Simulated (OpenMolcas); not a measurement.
**A workflow on [CrOF5]2− ([CrOF5]2-)**

Wanted: a series of 9 runs (ROHF/ANO-RCC-MB, CASSCF(1,5)/ANO-RCC-VDZP, CASPT2[IPEA 0](1,5)/ANO-RCC-VDZP, SC-NEVPT2(1,5)/ANO-RCC-VDZP, MC-PDFT[tBLYP](1,5)/ANO-RCC-VDZP) of [CrOF5]2− ([CrOF5]2-). 

Program for the calculation: OpenMolcas 26.06.

1 further run of the same task is left out (set aside as unsound or not needed).

## (1) Starting point

[CrOF5]2− has 7 atoms, charge -2, and is taken as a doublet. As SMILES, `[O]=[Cr-2]([F])([F])([F])([F])[F]`. The shape comes from GFN2-xTB, which is rough for such elements, and wasn't checked as a minimum.

Bond lengths: Cr1–O2 1.558 Å, Cr1–F3 1.813 Å, Cr1–F4 1.931 Å, Cr1–F5 1.932 Å, Cr1–F6 1.932 Å, Cr1–F7 1.932 Å. Some angles: O2–Cr1–F3 179.9°, O2–Cr1–F4 95.7°, O2–Cr1–F5 95.6°, O2–Cr1–F6 95.6°, O2–Cr1–F7 95.7°, F3–Cr1–F4 84.4°, F3–Cr1–F5 84.3°, F3–Cr1–F6 84.4°, F3–Cr1–F7 84.3°, F4–Cr1–F5 168.7°.

## (2) The energy at ROHF/ANO-RCC-MB (DKH2) (run 1)

step1.inp

```
* CrF5O Hartree-Fock
&GATEWAY
Coord
7
angstrom
Cr      -0.001120      -0.000950       0.145540
O       -0.017050      -0.008290       1.703030
F        0.015330       0.007150      -1.667420
F        1.922090       0.006320      -0.026470
F       -1.921770      -0.004650      -0.063410
F       -0.004630       1.922550      -0.035640
F        0.007150      -1.922130      -0.055630
Basis = ANO-RCC-MB
Group = NoSym
&SEWARD
&SCF
UHF
Charge = -2
Spin = 2
PrOrbitals = 0
&RASSCF
FileOrb = $Project.UnaOrb
Spin = 2
Nactel = 1 0 0
Inactive = 39
Ras2 = 1
OutOrbitals = Canonical
OrbListing = Nothing
```

Launch:

```bash
$ export MOLCAS_MEM=1860
$ pymolcas step1.inp > step1.log
```

Output, shortened:

```text
--- Start Module: gateway ---
[...]
--- Stop Module: gateway /rc=_RC_ALL_IS_WELL_ ---
[...]
      Basis functions           48
[...]
--- Start Module: scf ---
[...]
       Convergence after  26 Iterations
[...]
::    Total SCF energy                              -1622.0057232951
[...]
      Total spin, S                                     1.0524508164
[...]
--- Stop Module: scf /rc=_RC_ALL_IS_WELL_ ---
[...]
--- Start Module: rasscf ---
[...]
      Number of active orbitals                  1
[...]
      Spin quantum number                      0.5
[...]
      Active orbitals                            1
[...]
      Number of CSFs                             1
[...]
      Number of root(s) required                 1
[...]
      Convergence after 27 iterations
[...]
      printout of CI-coefficients larger than  0.05 for root  1
      energy=   -1621.923750
      conf/sym  1     Coeff  Weight
             1  u   1.00000 1.00000
      Natural orbitals and occupation numbers for root  1
      sym 1:   1.000000
      ************************************************************************************************************************
      *                                                    Final results                                                     *
[...]
::    RASSCF root number  1 Total energy:  -1621.92374986
[...]
      Total electronic charge=   79.000000
      Total            charge=   -2.000000
[...]
      Dipole Moment (debye):
      Origin of the operator (angstrom)=    0.0001   -0.0000   -0.0020
                   X= -8.7228E-03               Y= -1.0401E-02               Z=  1.5578E+00           Total=  1.5579E+00
      Center of Charge (angstrom)
[...]
--- Stop Module: rasscf /rc=_RC_ALL_IS_WELL_ ---
[...]
```

Run time: 9.3 s. Hardware: 1 thread of Arm Neoverse V2, shared host; peak memory 0.41 GiB.

## (3) The excited states at CASSCF(1,5)/ANO-RCC-VDZP (DKH2, RICD fitting, 5 states averaged) (run 2)

step2.inp

```
* CrF5O CASSCF
>>> EXPORT MOLCAS_PRINT=2

&GATEWAY
  Coord
  7
  angstrom
  Cr      -0.001120      -0.000950       0.145540
  O       -0.017050      -0.008290       1.703030
  F        0.015330       0.007150      -1.667420
  F        1.922090       0.006320      -0.026470
  F       -1.921770      -0.004650      -0.063410
  F       -0.004630       1.922550      -0.035640
  F        0.007150      -1.922130      -0.055630
  Basis=ANO-RCC-MB
  Group=NoSym

&SEWARD

&RASSCF
  FileOrb=$CurrDir/step1.RasOrb
  Spin=2
  Nactel=1 0 0
  Inactive=39
  Ras2=5
  CIRoot=5 5 1
  OrbListing=Nothing
>>> COPY $Project.RunFile RUNFIL1
>>> COPY $Project.RasOrb INPORB

&GATEWAY
  Coord
  7
  angstrom
  Cr      -0.001120      -0.000950       0.145540
  O       -0.017050      -0.008290       1.703030
  F        0.015330       0.007150      -1.667420
  F        1.922090       0.006320      -0.026470
  F       -1.921770      -0.004650      -0.063410
  F       -0.004630       1.922550      -0.035640
  F        0.007150      -1.922130      -0.055630
  Basis=ANO-RCC-VDZP
  Group=NoSym
  RICD

&SEWARD
>>> COPY $Project.RunFile RUNFIL2

&EXPBAS

&RASSCF
  FileOrb=$Project.ExpOrb
  Spin=2
  Nactel=1 0 0
  Inactive=39
  Ras2=5
  CIRoot=5 5 1
  OrbListing=Nothing
  OrbAppear=Compact
```

Launch:

```bash
$ export MOLCAS_MEM=1860
$ pymolcas step2.inp > step2.log
```

Output:

```text
--- Start Module: gateway ---

                                              &GATEWAY

                       available to each process: 1.9 GB of memory, 1 thread

++    Symmetry information:
      ---------------------

                    Character Table for C1

                             E
                    a        1  x, y, xy, Rz, z, xz, Ry, yz, Rx, I
--

++    Basis set information:
      ----------------------

      Basis set label: CR.ANO-RCC...4S3P1D.

      Electronic valence basis set:
      ------------------
      Associated Effective Charge  24.000000 au
      Associated Actual Charge     24.000000 au
      Nuclear Model: Point charge

      Shell  nPrim  nBasis  Cartesian Spherical Contaminant
         s      21       4        X
         p      15       3        X
         d      10       1                 X

      Basis set label: O.ANO-RCC...2S1P.

      Electronic valence basis set:
      ------------------
      Associated Effective Charge   8.000000 au
      Associated Actual Charge      8.000000 au
      Nuclear Model: Point charge

      Shell  nPrim  nBasis  Cartesian Spherical Contaminant
         s      14       2        X
         p       9       1        X

      Basis set label: F.ANO-RCC...2S1P.

      Electronic valence basis set:
      ------------------
      Associated Effective Charge   9.000000 au
      Associated Actual Charge      9.000000 au
      Nuclear Model: Point charge

      Shell  nPrim  nBasis  Cartesian Spherical Contaminant
         s      14       2        X
         p       9       1        X
--

++    Molecular structure info:
      -------------------------

                    ************************************************
                    **** Cartesian Coordinates / bohr, angstrom ****
                    ************************************************

     Center  Label                x              y              z                     x              y              z
        1      CR1             -0.002116      -0.001795       0.275031             -0.001120      -0.000950       0.145540
        2      O2              -0.032220      -0.015666       3.218260             -0.017050      -0.008290       1.703030
        3      F3               0.028970       0.013512      -3.150967              0.015330       0.007150      -1.667420
        4      F4               3.632224       0.011943      -0.050021              1.922090       0.006320      -0.026470
        5      F5              -3.631619      -0.008787      -0.119828             -1.921770      -0.004650      -0.063410
        6      F6              -0.008749       3.633093      -0.067350             -0.004630       1.922550      -0.035640
        7      F7               0.013512      -3.632299      -0.105125              0.007150      -1.922130      -0.055630

                    ***************************************
                    *    InterNuclear Distances / bohr    *
                    ***************************************

               1 CR1           2 O2            3 F3            4 F4            5 F5            6 F6
    1 CR1      0.000000
    2 O2       2.943416        0.000000
    3 F3       3.426173        6.369588        0.000000
    4 F4       3.648873        4.910252        4.753873        0.000000
    5 F5       3.650925        4.909028        4.752706        7.264208        0.000000
    6 F6       3.650984        4.910115        4.755154        5.135145        5.137239        0.000000
    7 F7       3.650387        4.911926        4.750719        5.136012        5.139750        7.265525

               7 F7
    7 F7       0.000000

                    *******************************************
                    *    InterNuclear Distances / angstrom    *
                    *******************************************

               1 CR1           2 O2            3 F3            4 F4            5 F5            6 F6
    1 CR1      0.000000
    2 O2       1.557589        0.000000
    3 F3       1.813053        3.370641        0.000000
    4 F4       1.930901        2.598393        2.515641        0.000000
    5 F5       1.931986        2.597746        2.515024        3.844053        0.000000
    6 F6       1.932017        2.598321        2.516319        2.717402        2.718510        0.000000
    7 F7       1.931701        2.599280        2.513972        2.717860        2.719839        3.844750

               7 F7
    7 F7       0.000000
--

            Nuclear Potential Energy            588.45976843 au

--- Stop Module: gateway /rc=_RC_ALL_IS_WELL_ ---

--- Start Module: seward ---

                                              &SEWARD

                       available to each process: 1.9 GB of memory, 1 thread

               SEWARD will generate:
                  Multipole Moment integrals up to order  2
                  Kinetic Energy integrals
                  Nuclear Attraction integrals (point charge)
                  One-Electron Hamiltonian integrals
                  Velocity integrals
                  Relativistic Douglas-Kroll-Hess integrals:
                    - Parametrization         : EXP
                    - DKH order of Hamiltonian: 2
                    - DKH order of Properties : 0
                         - multipole moment operators
                         - electric potential operators
                         - contact operators
                  Orbital angular momentum around (  0.0002  -0.0001  -0.0037 )
                  Velocity quadrupole around (  0.0002  -0.0001  -0.0037 )
                  Atomic mean-field integrals
                  Two-Electron Repulsion integrals

[... 75 lines left out ...]
      weights                                0.200 0.200 0.200 0.200 0.200
[... 38 lines left out ...]
      Convergence after 14 iterations
[... 10 lines left out ...]
      printout of CI-coefficients larger than  0.05 for root  1
[... 1 line left out ...]
      conf/sym  11111     Coeff  Weight
[... 5 lines left out ...]
      energy=   -1621.865391
[... 5 lines left out ...]
      printout of CI-coefficients larger than  0.05 for root  3
[... 1 line left out ...]
      conf/sym  11111     Coeff  Weight
[... 6 lines left out ...]
      energy=   -1621.813857
[... 4 lines left out ...]
      printout of CI-coefficients larger than  0.05 for root  5
[... 1 line left out ...]
      conf/sym  11111     Coeff  Weight
[... 5 lines left out ...]
      Natural orbitals and occupation numbers for root  2
[... 5 lines left out ...]
      Natural orbitals and occupation numbers for root  4
[... 6 lines left out ...]
      *                                                    Final results                                                     *
[... 6 lines left out ...]
      RASSCF energy for state  5                  -1621.73248224
[... 12 lines left out ...]
::    RASSCF root number  1 Total energy:  -1621.91493177
[... 1 line left out ...]
::    RASSCF root number  3 Total energy:  -1621.86532651
[... 1 line left out ...]
::    RASSCF root number  5 Total energy:  -1621.73248224
[... 29 lines left out ...]
      Dipole Moment (debye):
[... 113 lines left out ...]
      Dipole Moment (debye):
[... 113 lines left out ...]
      Dipole Moment (debye):
[... 113 lines left out ...]
      Dipole Moment (debye):
[... 113 lines left out ...]
      Dipole Moment (debye):
[... 88 lines left out ...]
      Natural orbitals for root   2 are written to the RASORB.2 file
[... 1 line left out ...]
      Natural orbitals for root   4 are written to the RASORB.4 file
[... 1 line left out ...]
      Spin density orbitals for root   1 are written to the SPDORB.1 file
[... 1 line left out ...]
      Spin density orbitals for root   3 are written to the SPDORB.3 file
[... 1 line left out ...]
      Spin density orbitals for root   5 are written to the SPDORB.5 file
[... 245 lines left out ...]
      weights                                0.200 0.200 0.200 0.200 0.200
[... 38 lines left out ...]
      Convergence after 16 iterations
[... 10 lines left out ...]
      printout of CI-coefficients larger than  0.05 for root  1
[... 1 line left out ...]
      conf/sym  11111     Coeff  Weight
[... 6 lines left out ...]
      energy=   -1622.227407
[... 6 lines left out ...]
      printout of CI-coefficients larger than  0.05 for root  3
[... 1 line left out ...]
      conf/sym  11111     Coeff  Weight
[... 6 lines left out ...]
      energy=   -1622.212052
[... 6 lines left out ...]
      printout of CI-coefficients larger than  0.05 for root  5
[... 1 line left out ...]
      conf/sym  11111     Coeff  Weight
[... 5 lines left out ...]
      Natural orbitals and occupation numbers for root  2
[... 5 lines left out ...]
      Natural orbitals and occupation numbers for root  4
[... 6 lines left out ...]
      *                                                    Final results                                                     *
[... 6 lines left out ...]
      RASSCF energy for state  5                  -1622.10806727
[... 12 lines left out ...]
::    RASSCF root number  1 Total energy:  -1622.28382376
[... 1 line left out ...]
::    RASSCF root number  3 Total energy:  -1622.22736617
[... 1 line left out ...]
::    RASSCF root number  5 Total energy:  -1622.10806727
[... 29 lines left out ...]
      Dipole Moment (debye):
[... 113 lines left out ...]
      Dipole Moment (debye):
[... 113 lines left out ...]
      Dipole Moment (debye):
[... 113 lines left out ...]
      Dipole Moment (debye):
[... 67 lines left out ...]
      NBO located      0.911 non-bonded electrons on atom F4
      NBO located      1.000 non-bonded electrons on atom F4
      NBO located      0.991 non-bonded electrons on atom F4
      NBO located      0.989 non-bonded electrons on atom F4
      NBO located      0.911 non-bonded electrons on atom F5
      NBO located      1.000 non-bonded electrons on atom F5
      NBO located      0.992 non-bonded electrons on atom F5
      NBO located      0.989 non-bonded electrons on atom F5
      NBO located      0.911 non-bonded electrons on atom F6
      NBO located      1.000 non-bonded electrons on atom F6
      NBO located      0.991 non-bonded electrons on atom F6
      NBO located      0.989 non-bonded electrons on atom F6
      NBO located      0.911 non-bonded electrons on atom F7
      NBO located      1.000 non-bonded electrons on atom F7
      NBO located      0.992 non-bonded electrons on atom F7
      NBO located      0.989 non-bonded electrons on atom F7
      The remaining   11.415 electrons are to be considered as diffuse
--

--

      Von Neumann Entropy (Root   5) =  0.50000

      Mulliken population analysis for root number:  5
      -----------------------------------------------

++    Molecular charges:
      ------------------

      Mulliken charges per centre
      ---------------------------

                CR1     O2      F3      F4      F5      F6      F7
      Total   21.7128  8.6587  9.7490  9.7196  9.7201  9.7200  9.7199

      N-E      2.2872 -0.6587 -0.7490 -0.7196 -0.7201 -0.7200 -0.7199

      Total electronic charge=   79.000000

      Total            charge=   -2.000000
--

      Expectation values of various properties for root number:  5
      -----------------------------------------------------------

++    Molecular properties:
      ---------------------

      Charge (e):
                      =   -2.0000
      Dipole Moment (debye):
      Origin of the operator (angstrom)=    0.0001   -0.0000   -0.0020
                   X= -1.0475E-02               Y= -1.4150E-02               Z=  2.0464E+00           Total=  2.0464E+00
      Center of Charge (angstrom)
                     X=    0.00111238               Y=    0.00146312               Z=   -0.21351184
      Quadrupole Moment (debye*angstrom):
      Origin of the operator (angstrom)=    0.0001   -0.0000   -0.0020
                  XX= -7.1334E+01              XY=  3.8103E-03              XZ= -5.0930E-02              YY= -7.1347E+01
                  YZ= -3.7572E-02              ZZ= -6.5987E+01
      In traceless form (debye*angstrom)
                  XX= -2.6675E+00              XY=  5.7154E-03              XZ= -7.6395E-02              YY= -2.6864E+00
                  YZ= -5.6358E-02              ZZ=  5.3539E+00
--

      Mulliken spin population analysis for root number:  5
      ---------------------------------------------------

++    Molecular charges:
      ------------------

      Mulliken spin population per centre
      ---------------------------

                CR1     O2      F3      F4      F5      F6      F7
      Total    0.6896  0.1988  0.0504  0.0153  0.0153  0.0153  0.0153

      Total electronic spin=    1.000000
--

      LoProp population analysis for root number:  5
      -----------------------------------------------

++    LoProp analysis:
      ----------------

++    Static properties:
      ------------------

      LoProp Charges per center

                   CR1      O2       F3       F4       F5       F6       F7
      Nuclear     24.0000   8.0000   9.0000   9.0000   9.0000   9.0000   9.0000
      Electronic -21.6701  -8.6434  -9.7683  -9.7292  -9.7298  -9.7297  -9.7295

      Total        2.3299  -0.6434  -0.7683  -0.7292  -0.7298  -0.7297  -0.7295
--

      Natural Bond Order analysis for root number:  5

++    Natural Bond Order analysis
      ---------------------------
      Based on LoProp computed density
      -------------------------------------------------------------------------------------
      Atom A       Atom B       Bond Order
      -------------------------------------------------------------------------------------
      NBO located      0.962 non-bonded electrons on atom CR1
      NBO located      0.983 non-bonded electrons on atom CR1
      NBO located      0.997 non-bonded electrons on atom CR1
      NBO located      1.004 non-bonded electrons on atom CR1
      NBO located      1.004 non-bonded electrons on atom CR1
      NBO located      1.000 non-bonded electrons on atom CR1
      NBO located      1.000 non-bonded electrons on atom CR1
      NBO located      1.000 non-bonded electrons on atom CR1
      NBO located      1.000 non-bonded electrons on atom CR1
      NBO located      0.999 non-bonded electrons on atom O2
      NBO located      1.009 non-bonded electrons on atom O2
      NBO located      1.000 non-bonded electrons on atom F3
      NBO located      1.016 non-bonded electrons on atom F3
      NBO located      0.913 non-bonded electrons on atom F3
      NBO located      0.977 non-bonded electrons on atom F3
      NBO located      0.977 non-bonded electrons on atom F3
      NBO located      1.000 non-bonded electrons on atom F4
      NBO located      0.991 non-bonded electrons on atom F4
      NBO located      0.989 non-bonded electrons on atom F4
      NBO located      1.000 non-bonded electrons on atom F5
      NBO located      0.992 non-bonded electrons on atom F5
      NBO located      0.989 non-bonded electrons on atom F5
      NBO located      1.000 non-bonded electrons on atom F6
      NBO located      0.991 non-bonded electrons on atom F6
      NBO located      0.989 non-bonded electrons on atom F6
      NBO located      1.000 non-bonded electrons on atom F7
      NBO located      0.992 non-bonded electrons on atom F7
      NBO located      0.989 non-bonded electrons on atom F7
      The remaining   12.043 electrons are to be considered as diffuse
--

--

      Average orbitals are written to the RASORB file
      Natural orbitals for root   1 are written to the RASORB.1 file
      Natural orbitals for root   2 are written to the RASORB.2 file
      Natural orbitals for root   3 are written to the RASORB.3 file
      Natural orbitals for root   4 are written to the RASORB.4 file
      Natural orbitals for root   5 are written to the RASORB.5 file
      Spin density orbitals for root   1 are written to the SPDORB.1 file
      Spin density orbitals for root   2 are written to the SPDORB.2 file
      Spin density orbitals for root   3 are written to the SPDORB.3 file
      Spin density orbitals for root   4 are written to the SPDORB.4 file
      Spin density orbitals for root   5 are written to the SPDORB.5 file

--- Stop Module: rasscf /rc=_RC_ALL_IS_WELL_ ---
           step2.RasOrb step2.RasOrb.1 step2.RasOrb.2 step2.RasOrb.3 step2.RasOrb.4 step2.RasOrb.5 step2.rasscf.h5 step2.SpdOrb.1 step2.SpdOrb.2 step2.SpdOrb.3 step2.SpdOrb.4
           step2.SpdOrb.5 xmldump
--- Module rasscf spent 11 seconds ---

.##################.
.# Happy landing! #.
.##################.

    Timing: Wall=28.37 User=26.86 System=1.49
```

Wall time 29 s (1 thread of Arm Neoverse V2, shared host); peak memory 0.41 GiB.

The roots found:

```csv
excited state,energy (eV)
1,1.535
2,1.536
3,1.953
4,4.783
```

Runs 3 to 5 aren't shown in full; the table further down has their settings and results.

(Continued in part 2 of 2.)
